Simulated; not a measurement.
# C2H9BOSSi: molecular dynamics, part 2 of 2

The plan is to follow the molecule's vibrations and see whether its bonds hold. The start is relaxed first. Runs: 221 steps of 0.25 fs under a Langevin thermostat at 400 K; 381 steps of 0.5 fs under a Langevin thermostat at 1000 K. SMILES of the start: OBC[SiH2]CS.

RKS B3LYP/STO-3G. Earlier steps stand in the parts before.

### Step 7. Snapshots as a file

Positions (Å) and forces (eV/Å):

```xyz
15
time_fs=8.0 T=379 dE=0.4231
O    -0.868   -1.936    0.597    0.897    0.112   -0.464
B     0.322   -1.935   -0.069   -0.669   -0.394    0.609
C     1.367   -0.758    0.065    0.064    1.012    1.057
Si    0.812    0.880   -0.724    1.581    0.663   -0.509
C    -0.961    1.280   -0.207    0.392    1.229   -1.372
S    -1.271    0.918    1.520   -1.456   -1.264    1.399
H    -0.904   -1.019    1.086   -0.593    0.208    0.351
H     0.572   -2.877   -0.723   -0.083   -0.025   -0.109
H     2.305   -1.081   -0.368    0.618    0.056   -0.378
H     1.609   -0.498    1.139   -0.403   -0.476   -0.874
H     0.814    0.746   -2.198   -0.056    0.180    0.806
H     1.732    2.038   -0.361   -0.980   -1.286   -0.314
H    -1.552    0.736   -0.972   -0.537    0.230    0.738
H    -1.103    2.378   -0.326   -0.226   -0.586   -0.521
H    -2.682    0.765    1.539    1.450    0.340   -0.418
15
time_fs=15.8 T=277 dE=0.4037
O    -0.794   -1.950    0.593   -0.426    0.709    0.657
B     0.376   -1.953   -0.069   -0.712   -0.337    0.141
C     1.414   -0.777    0.035   -0.749    0.533    0.864
Si    0.806    0.860   -0.715   -0.876   -1.812    0.449
C    -0.988    1.246   -0.256   -1.133    1.732   -1.036
S    -1.283    0.963    1.519    0.272   -0.426    0.853
H    -0.918   -1.046    1.127    0.039   -0.302   -0.288
H     0.513   -2.921   -0.711    0.430   -0.055   -0.274
H     2.347   -1.109   -0.380    0.967    0.151   -0.541
H     1.599   -0.573    1.114    0.007   -0.049   -0.440
H     0.785    0.845   -2.102    0.146   -0.177   -1.716
H     1.650    1.886   -0.342    1.016    1.549    0.715
H    -1.742    0.664   -0.825    0.643   -0.320    0.017
H    -1.235    2.322   -0.596    0.542   -1.395    0.937
H    -2.618    0.705    1.503   -0.166    0.200   -0.337
15
time_fs=23.8 T=313 dE=0.3269
O    -0.756   -1.952    0.607    0.203   -0.201   -0.391
B     0.418   -1.982   -0.084   -0.909   -1.441   -0.109
C     1.461   -0.819   -0.002    1.082    0.843   -0.381
Si    0.811    0.843   -0.729    1.252    0.639    0.010
C    -1.012    1.214   -0.306    0.439   -1.274   -0.045
S    -1.310    0.986    1.517    0.154   -0.260   -0.797
H    -0.930   -1.053    1.109    0.361    0.141   -0.076
H     0.603   -2.995   -0.763   -0.232    1.267    0.847
H     2.436   -1.093   -0.485   -0.848    0.324    0.074
H     1.738   -0.626    1.052   -0.268    0.068   -0.090
H     0.915    0.924   -2.176   -0.089   -0.322    0.142
H     1.688    1.973   -0.266   -0.903   -0.944   -0.118
H    -1.695    0.529   -0.878    0.603    0.442    0.495
H    -1.211    2.218   -0.670   -0.380    0.678    0.211
H    -2.635    0.797    1.340   -0.465    0.040    0.229
15
time_fs=31.5 T=275 dE=0.4052
O    -0.746   -1.951    0.643   -0.426    0.504    0.311
B     0.372   -2.021   -0.087    0.881    0.074    0.051
C     1.457   -0.826   -0.022   -1.157    0.164    0.459
Si    0.847    0.829   -0.740   -0.620   -0.868    0.321
C    -0.993    1.157   -0.308   -0.529   -0.241   -0.560
S    -1.354    0.986    1.499   -0.277   -0.586   -0.469
H    -0.752   -1.000    1.065   -0.771   -0.102    0.442
H     0.526   -3.023   -0.693    0.125    0.225   -0.082
H     2.257   -1.077   -0.703    1.114   -0.275    0.270
H     1.800   -0.680    1.051   -0.023   -0.235   -1.400
H     1.031    0.715   -2.175   -0.162    0.368    0.087
H     1.623    1.896   -0.176    0.145    0.358   -0.088
H    -1.722    0.519   -0.888    0.998    0.141    0.555
H    -1.300    2.171   -0.577    0.287    0.516   -0.268
H    -2.712    0.948    1.269    0.414   -0.045    0.371
15
time_fs=39.5 T=336 dE=0.4469
O    -0.764   -1.904    0.674   -0.470   -1.227   -0.481
B     0.352   -1.988   -0.072   -0.651    1.806    1.952
C     1.396   -0.822   -0.048    0.659   -0.213   -1.000
Si    0.856    0.808   -0.739    0.290    0.334   -0.659
C    -0.923    1.163   -0.301   -0.949   -0.329    0.657
S    -1.368    0.983    1.478    1.361   -0.683    0.696
H    -0.894   -0.997    1.130    0.018    0.818    0.352
H     0.546   -2.925   -0.652    0.122   -1.716   -1.056
H     2.242   -1.125   -0.643    0.588   -0.224   -0.868
H     1.883   -0.684    0.896   -0.182    0.231    1.540
H     0.979    0.726   -2.204   -0.142    0.330    0.633
H     1.676    1.853   -0.186    0.155    0.252   -0.153
H    -1.546    0.441   -0.827   -0.251   -0.231   -0.438
H    -1.316    2.140   -0.536    0.243    0.872   -0.923
H    -2.689    0.911    1.282   -0.789   -0.022   -0.252
15
time_fs=47.2 T=333 dE=0.5354
O    -0.801   -1.831    0.672   -2.451   -0.130    0.868
B     0.285   -1.957   -0.035    2.186    0.089   -1.323
C     1.386   -0.807   -0.092    0.797   -1.740    0.339
Si    0.849    0.800   -0.731    0.055    1.836   -0.742
C    -0.936    1.157   -0.276    0.308    2.766   -1.105
S    -1.366    0.987    1.460    0.392   -0.359    1.049
H    -1.015   -0.862    1.043    0.525   -0.433    0.244
H     0.574   -2.941   -0.631   -0.667   -0.123    0.405
H     2.267   -1.180   -0.658   -0.359    0.338    0.316
H     1.696   -0.728    0.961    0.320    0.409   -0.035
H     0.769    0.842   -2.185    0.335   -0.046    0.269
H     1.707    1.857   -0.234   -0.039    0.054   -0.174
H    -1.430    0.381   -0.810   -1.292   -0.818   -0.892
H    -1.282    2.180   -0.708    0.611   -1.887    0.759
H    -2.673    0.782    1.227   -0.721    0.043    0.022
15
time_fs=55.2 T=279 dE=0.6355
O    -0.884   -1.800    0.705    1.540    0.598   -1.150
B     0.269   -1.905   -0.041   -1.183   -3.740   -0.149
C     1.389   -0.837   -0.128    0.757    1.060    1.779
Si    0.844    0.831   -0.729   -0.522    0.536   -2.374
C    -0.963    1.137   -0.277   -0.936    2.220   -2.087
S    -1.357    1.010    1.482   -1.227   -0.438    0.674
H    -0.932   -0.796    1.028   -0.388   -0.592    0.631
H     0.462   -3.048   -0.547   -0.437    1.977    0.737
H     2.316   -1.143   -0.628   -0.182   -0.194   -0.080
H     1.659   -0.655    0.958    0.102   -0.164   -0.946
H     0.832    0.937   -2.227    0.088   -0.257    1.247
H     1.659    1.905   -0.286    0.434    0.462    0.471
H    -1.532    0.400   -0.857   -0.174   -0.344    0.199
H    -1.343    2.141   -0.732    0.950   -1.564    1.034
H    -2.720    0.688    1.345    1.177    0.439    0.013
```

On run 1: Against a set 400 K the second half averages 301 K with a spread of 42 K; 33 meV/atom has gone into potential energy, and a thermostat that acts over some 20 fs has not made it up in 55 fs. The bonding pattern survives the run.

### Step 8. Run 2

381 steps of 0.5 fs under a Langevin thermostat at 1000 K, from the relaxed start.

The input, input.yaml:

```yaml
crystal:
  periodic: [false, false, false]
  atoms:
    - { symbol: O, position_ang: [-0.905621, -1.919822, 0.569531] }
    - { symbol: B, position_ang: [0.294099, -1.936027, -0.035139] }
    - { symbol: C, position_ang: [1.359741, -0.747608, 0.066696] }
    - { symbol: Si, position_ang: [0.839419, 0.871368, -0.745459] }
    - { symbol: C, position_ang: [-0.921729, 1.337623, -0.213486] }
    - { symbol: S, position_ang: [-1.259903, 0.865885, 1.537573] }
    - { symbol: H, position_ang: [-1.064819, -1.006899, 1.061474] }
    - { symbol: H, position_ang: [0.543613, -2.897635, -0.667066] }
    - { symbol: H, position_ang: [2.317613, -1.055982, -0.373481] }
    - { symbol: H, position_ang: [1.566487, -0.52214, 1.125578] }
    - { symbol: H, position_ang: [0.837482, 0.775551, -2.188081] }
    - { symbol: H, position_ang: [1.725911, 1.948951, -0.361946] }
    - { symbol: H, position_ang: [-1.646867, 0.818249, -0.858853] }
    - { symbol: H, position_ang: [-1.093133, 2.417879, -0.342864] }
    - { symbol: H, position_ang: [-2.614093, 1.000007, 1.454825] }
basis:
  gaussian: { orbitals: STO-3G }
hamiltonian:
  xc: b3lyp
md:
  timestep: 0.5
  n_steps: 381
  ensemble: nvt_langevin
  temperature: 1000.0
  initial_velocities: maxwell_boltzmann
  seed: 554539
  friction: 0.005
scf:
  lower_state_search: "off"
```

Run with:

```bash
$ dft run input.yaml --threads 1 --pin off --max-ram 2048MiB --backend cpu --events-out ev --progress --plain --runs-dir out
```

What it wrote, shortened:

```text
Warning: RAYON_NUM_THREADS=1 ignored (pool sized by the plan → 1); use --threads N
[...]
Functional definition: B3LYP
[...]
667 factors; integrals over basis functions are off by at most 2.2e-5 eV
[...]
mean field -23385.76883223 eV, -859.4111531410 hartree, gradient 4.8e-6 eV, S^2 0.000000; 0 other end points of the search recorded, 0 dependent functions left out
[...]
reference -23385.76904642 eV, -859.4111610125 hartree; 32, 32 occupied and 15, 15 virtual orbitals, 667 factors
md step     0: t =     0.00 fs  T =   933.3 K  F+E_penalty+E_count = -23385.76883223 eV  E_kin = 1.809640 eV  (13 SCF iters)
[...]
md step    24: t =    12.00 fs  T =   558.7 K  F+E_penalty+E_count = -23384.84169181 eV  E_kin = 1.083247 eV  (19 SCF iters)
[...]
md step    48: t =    24.00 fs  T =   627.2 K  F+E_penalty+E_count = -23384.95688516 eV  E_kin = 1.216159 eV  (19 SCF iters)
[...]
md step    72: t =    36.00 fs  T =   535.1 K  F+E_penalty+E_count = -23384.73799919 eV  E_kin = 1.037523 eV  (19 SCF iters)
[...]
md step    96: t =    48.00 fs  T =   403.5 K  F+E_penalty+E_count = -23384.50508063 eV  E_kin = 0.782303 eV  (19 SCF iters)
md step    97: t =    48.50 fs  T =   413.9 K  F+E_penalty+E_count = -23384.55301165 eV  E_kin = 0.802425 eV  (19 SCF iters)
```

### Step 9. More of the same log: dynamics from the start

Output, continued, shortened:

```text
md step    98: t =    49.00 fs  T =   437.0 K  F+E_penalty+E_count = -23384.59445521 eV  E_kin = 0.847332 eV  (19 SCF iters)
[...]
md step   131: t =    65.50 fs  T =   507.8 K  F+E_penalty+E_count = -23384.69678248 eV  E_kin = 0.984666 eV  (19 SCF iters)
[...]
md step   164: t =    82.00 fs  T =   440.2 K  F+E_penalty+E_count = -23384.62305214 eV  E_kin = 0.853455 eV  (19 SCF iters)
[...]
md step   197: t =    98.50 fs  T =   632.2 K  F+E_penalty+E_count = -23384.67050354 eV  E_kin = 1.225819 eV  (19 SCF iters)
[...]
md step   228: t =   114.00 fs  T =   723.5 K  F+E_penalty+E_count = -23384.85180840 eV  E_kin = 1.402863 eV  (19 SCF iters)
md step   229: t =   114.50 fs  T =   685.5 K  F+E_penalty+E_count = -23384.72555744 eV  E_kin = 1.329074 eV  (19 SCF iters)
```

### Step 10. More of the same log: dynamics from the start

Output, continued, shortened:

```text
md step   230: t =   115.00 fs  T =   617.0 K  F+E_penalty+E_count = -23384.58249616 eV  E_kin = 1.196264 eV  (19 SCF iters)
[...]
md step   256: t =   128.00 fs  T =   675.8 K  F+E_penalty+E_count = -23384.41291962 eV  E_kin = 1.310241 eV  (19 SCF iters)
[...]
md step   282: t =   141.00 fs  T =   856.2 K  F+E_penalty+E_count = -23384.54277267 eV  E_kin = 1.660177 eV  (19 SCF iters)
[...]
md step   308: t =   154.00 fs  T =   703.3 K  F+E_penalty+E_count = -23384.24381058 eV  E_kin = 1.363654 eV  (19 SCF iters)
[...]
md step   380: t =   190.00 fs  T =  1040.8 K  F+E_penalty+E_count = -23384.45552347 eV  E_kin = 2.018034 eV  (18 SCF iters)
[...]
md step   381: t =   190.50 fs  T =  1009.5 K  F+E_penalty+E_count = -23384.46528783 eV  E_kin = 1.957306 eV  (19 SCF iters)
Total energy: -23384.46550238 eV, -859.3632566524 hartree
[...]
Atom 7 at     0.068642    -3.132877    -0.454148 Å, force     0.239337    -0.221387     0.044358 eV/Å
Atom 8 at     1.039624    -0.879142    -1.475379 Å, force    -0.791862     0.295799     3.256732 eV/Å
Atom 9 at     1.734311    -1.085410     0.152759 Å, force     1.124641     0.444116     0.354326 eV/Å
Atom 10 at     0.279928     1.774565    -1.088955 Å, force     0.425417     0.595004    -1.208728 eV/Å
Atom 11 at     1.457805     1.490091     0.852356 Å, force     1.728553     1.090816     1.410383 eV/Å
Atom 12 at    -1.982744     1.308538     0.168637 Å, force    -2.286862    -0.726227    -2.091492 eV/Å
Atom 13 at    -1.232984     2.496635     1.090290 Å, force     0.043657     0.532800     0.537451 eV/Å
Atom 14 at    -2.860068     0.661816     2.463403 Å, force    -0.873339     0.064302    -0.040689 eV/Å
Dipole moment:    -0.185528     0.605465     0.219663 e Å
Checks for a lower state left out: stability, starts, cluster_reference, orbital_swaps, neighbouring_geometries, increment
```

Wall time 16 min (1 thread of Intel Xeon Platinum 8375C at 2.90GHz (Ice Lake), shared host); peak memory 0.12 GiB.

### Step 11. What the atoms did

The trajectory, every 20 steps (energies from step 0):

| time (fs) | T (K) | potential energy change (meV/atom) |
| --- | --- | --- |
| 0.0 | 933 | 0.0 |
| 10.0 | 553 | 62.5 |
| 20.0 | 546 | 66.4 |
| 30.0 | 639 | 55.4 |
| 40.0 | 698 | 45.9 |
| 50.0 | 493 | 75.1 |
| 60.0 | 533 | 69.9 |
| 70.0 | 569 | 57.3 |
| 80.0 | 473 | 65.4 |
| 90.0 | 579 | 61.6 |
| 100.0 | 810 | 52.5 |
| 110.0 | 768 | 61.3 |
| 120.0 | 667 | 82.7 |
| 130.0 | 918 | 63.7 |
| 140.0 | 829 | 82.0 |
| 150.0 | 842 | 95.3 |
| 160.0 | 656 | 110.9 |
| 170.0 | 716 | 98.6 |
| 180.0 | 747 | 104.5 |
| 190.0 | 1041 | 87.6 |
| 190.5 | 1009 | 86.9 |

time (fs), T (K) and a bar:
```
      0.0        933 ##########################
      8.5        433 
     16.5        551 ######
     25.0        636 ###########
     33.0        502 ####
     41.5        551 ######
     49.5        462 ##
     58.0        703 ##############
     66.5        530 #####
     74.5        528 #####
     83.0        532 #####
     91.0        457 #
     99.5        773 ##################
    107.5        647 ###########
    116.0        550 ######
    124.0        803 ###################
    132.5        788 ##################
    141.0        856 ######################
    149.0        765 #################
    157.5        745 ################
    165.5        614 #########
    174.0        732 ################
    182.0        900 ########################
    190.5       1009 ##############################
```

Maxima of the velocity power spectrum (cm⁻¹, relative height; resolution about 350 cm⁻¹): 700 (89), 1140 (100), 1710 (36), 2710 (34), 3330 (98).

### Step 12. Snapshots as a file

Positions (Å) and forces (eV/Å):

```xyz
15
time_fs=27.0 T=566 dE=0.8856
O    -1.006   -1.839    0.508    1.518   -2.036   -1.560
B     0.171   -1.972   -0.171   -0.209    0.600    0.531
C     1.358   -0.771   -0.164   -0.506   -0.273    2.318
Si    0.892    1.013   -0.616   -2.466   -0.403    0.651
C    -0.975    1.230   -0.171   -2.306    0.336   -1.107
S    -1.311    0.825    1.596    0.168   -0.249    0.803
H    -1.038   -0.965    1.019   -0.325    1.434    0.845
H     0.343   -3.015   -0.794   -0.119    1.275    0.633
H     1.996   -1.030   -0.963    1.711   -0.799   -1.149
H     2.000   -0.777    0.821   -1.419   -0.117   -2.019
H     1.087    1.400   -1.972   -0.022   -0.342   -0.737
H     1.393    2.119    0.077    1.175    0.592    1.025
H    -1.678    0.569   -0.793    1.220    0.775    0.651
H    -1.408    2.272   -0.289    0.995   -0.827   -0.377
H    -2.693    0.892    1.631    0.585    0.034   -0.508
15
time_fs=54.5 T=642 dE=0.7875
O    -0.951   -1.887    0.536    0.731    0.254    0.045
B     0.099   -1.817   -0.320   -0.150    1.095    1.419
C     1.275   -0.747   -0.491    1.587   -0.036    2.799
Si    0.784    1.049   -0.466   -0.694    0.633   -2.248
C    -1.057    1.179   -0.104   -0.525    1.437    1.622
S    -1.363    0.786    1.669    1.113    0.001    0.923
H    -1.044   -1.077    1.210    0.020    0.112   -0.694
H     0.237   -2.714   -0.950   -0.072   -2.206   -1.648
H     1.952   -0.924   -1.347   -0.521   -0.259    0.081
H     1.980   -0.887    0.449   -1.449    0.205   -1.886
H     0.881    1.659   -1.796    0.131   -0.328    0.364
H     1.604    1.824    0.358    0.571    0.757    1.091
H    -1.490    0.382   -0.639   -1.017   -1.421   -1.361
H    -1.642    2.095   -0.365    0.959   -0.270   -0.035
H    -2.704    0.849    1.738   -0.685    0.025   -0.472
15
time_fs=81.5 T=403 dE=1.1814
O    -0.854   -1.901    0.539    1.019    0.944    0.415
B     0.068   -1.847   -0.467   -2.104   -2.253   -1.355
C     1.169   -0.777   -0.592   -1.718    3.254   -3.902
Si    0.640    1.080   -0.343    2.191   -0.612    0.001
C    -1.179    1.342   -0.083   -1.193    0.356    2.335
S    -1.419    0.713    1.755    0.248    0.434   -1.200
H    -0.786   -1.042    1.236   -0.443   -1.370   -1.566
H    -0.017   -2.732   -1.379   -0.006    1.403    1.870
H     1.741   -0.746   -1.560   -0.774   -0.602    0.705
H     1.852   -1.039    0.107    3.228   -0.504    3.280
H     1.276    1.954   -1.353   -0.716   -0.479    0.287
H     1.235    1.473    0.912    0.001    0.227    0.065
H    -1.804    0.833   -0.809   -0.488   -0.705   -0.128
H    -1.527    2.397   -0.073    0.465   -0.245   -0.110
H    -2.773    0.485    1.883    0.290    0.152   -0.697
15
time_fs=109.0 T=716 dE=0.9910
O    -0.876   -2.015    0.568   -0.097   -2.286   -1.291
B     0.028   -1.882   -0.398    0.623    1.188    0.656
C     1.085   -0.727   -0.639    0.131    1.377   -1.369
Si    0.565    1.084   -0.228    2.902   -0.108    1.529
C    -1.226    1.266    0.154   -0.632    0.325    0.246
S    -1.506    0.644    1.827    1.001   -1.111    1.063
H    -0.941   -1.216    1.127   -0.649    2.684    1.886
H     0.202   -2.756   -1.052   -0.063   -2.244   -1.547
H     1.290   -0.586   -1.747   -0.249   -0.939    1.028
H     2.044   -1.168   -0.244   -0.579    1.113    0.110
H     0.782    1.996   -1.329    0.228   -0.182   -0.112
H     1.329    1.632    0.987   -0.978   -0.599   -1.502
H    -1.873    0.759   -0.608    0.192    0.847    0.553
H    -1.373    2.352    0.278   -0.657   -0.087   -1.109
H    -2.834    0.680    1.824   -1.172    0.021   -0.141
15
time_fs=136.0 T=681 dE=1.4895
O    -1.023   -2.140    0.633   -0.545    1.624    2.179
B     0.002   -2.008   -0.200    1.448   -0.982   -1.657
C     0.896   -0.702   -0.578    1.909   -1.226    2.973
Si    0.577    1.140   -0.175    0.861   -0.936    2.385
C    -1.291    1.245    0.394   -1.721   -0.127   -4.432
S    -1.567    0.550    2.028   -1.086   -0.496    0.505
H    -1.175   -1.241    1.262   -0.147   -1.315   -1.444
H     0.417   -3.081   -0.723   -0.921    1.749    0.644
H     1.085   -0.676   -1.621    0.431   -0.625   -1.746
H     1.927   -1.103   -0.078   -2.297    1.661   -1.409
H     1.101    1.952   -1.280   -0.807   -0.027    0.297
H     1.474    1.449    1.034   -1.349   -0.038   -1.397
H    -1.999    0.699   -0.415    2.290    0.270    1.940
H    -1.828    2.203    0.270    0.990    0.777    0.794
H    -2.954    0.661    1.899    0.946   -0.308    0.368
15
time_fs=163.5 T=836 dE=1.1586
O    -1.221   -2.092    0.622    1.483    2.643    1.541
B     0.032   -1.983    0.069   -1.152    0.431   -1.589
C     0.925   -0.690   -0.544   -2.576   -0.341    4.855
Si    0.535    1.088   -0.050   -1.429   -1.410   -0.939
C    -1.280    1.284    0.588    1.608   -0.451    0.310
S    -1.639    0.425    2.235   -0.925    0.548   -1.803
H    -1.442   -1.161    1.212    0.072   -1.718   -1.219
H     0.393   -3.018   -0.333    0.487   -0.378   -0.069
H     0.855   -0.685   -1.567   -0.402   -0.518   -3.478
H     1.922   -0.919   -0.311    2.228   -0.357    0.401
H     0.546    1.762   -1.312   -0.033    0.648   -0.135
H     1.467    1.702    0.803    0.622    0.446    0.884
H    -1.965    0.884   -0.225    0.445    0.986    1.121
H    -1.309    2.373    0.787   -1.108   -0.193   -0.479
H    -2.998    0.612    2.007    0.680   -0.337    0.600
15
time_fs=190.5 T=1009 dE=1.3035
O    -1.181   -1.898    0.824    0.630   -5.745   -2.259
B    -0.085   -2.101    0.072   -2.131    2.449    0.173
C     0.785   -0.798   -0.283    1.259   -1.209   -3.969
Si    0.437    1.018    0.080   -2.019   -1.684   -0.643
C    -1.229    1.434    0.864    2.204   -0.395    2.399
S    -1.556    0.389    2.358    0.864    1.243    0.333
H    -1.252   -1.097    1.353   -0.417    3.265    1.704
H     0.069   -3.133   -0.454    0.239   -0.221    0.044
H     1.040   -0.879   -1.475   -0.792    0.296    3.257
H     1.734   -1.085    0.153    1.125    0.444    0.354
H     0.280    1.775   -1.089    0.425    0.595   -1.209
H     1.458    1.490    0.852    1.729    1.091    1.410
H    -1.983    1.308    0.169   -2.287   -0.726   -2.091
H    -1.233    2.497    1.090    0.044    0.533    0.537
H    -2.860    0.662    2.463   -0.873    0.064   -0.041
```

Reading of run 2. Against a set 1000 K the second half averages 749 K with a spread of 114 K; 87 meV/atom has gone into potential energy, and a thermostat that acts over some 200 fs has not made it up in 190 fs. The bonds all hold.

### Step 13. What came out

This closing draws on all 2 parts.

| quantity | value |
| --- | --- |
| relaxation of the start | 21 moves, 1.847 eV lower |
| run 1: length | 221 steps of 0.25 fs |
| run 1: temperature, first and last step | 373 and 279 K |
| run 1: temperature, second half | mean 301 K, from 186 to 384 K |
| run 1: potential energy, second half | +33 meV/atom from this run's first step |
| run 1: bonds formed or broken | 0 |
| run 2: length | 381 steps of 0.5 fs |
| run 2: temperature, first and last step | 933 and 1009 K |
| run 2: temperature, second half | mean 749 K, from 504 to 1074 K |
| run 2: potential energy, second half | +87 meV/atom from this run's first step |
| run 2: bonds formed or broken | 0 |

Mean temperatures of the second halves: 301 K, 749 K. No bond formed or broke in any run. Averages from a run of 190 fs with 15 atoms are rough. The nuclei move classically, without zero-point motion, which matters most for hydrogen. The basis is very small, so the numbers are rough.
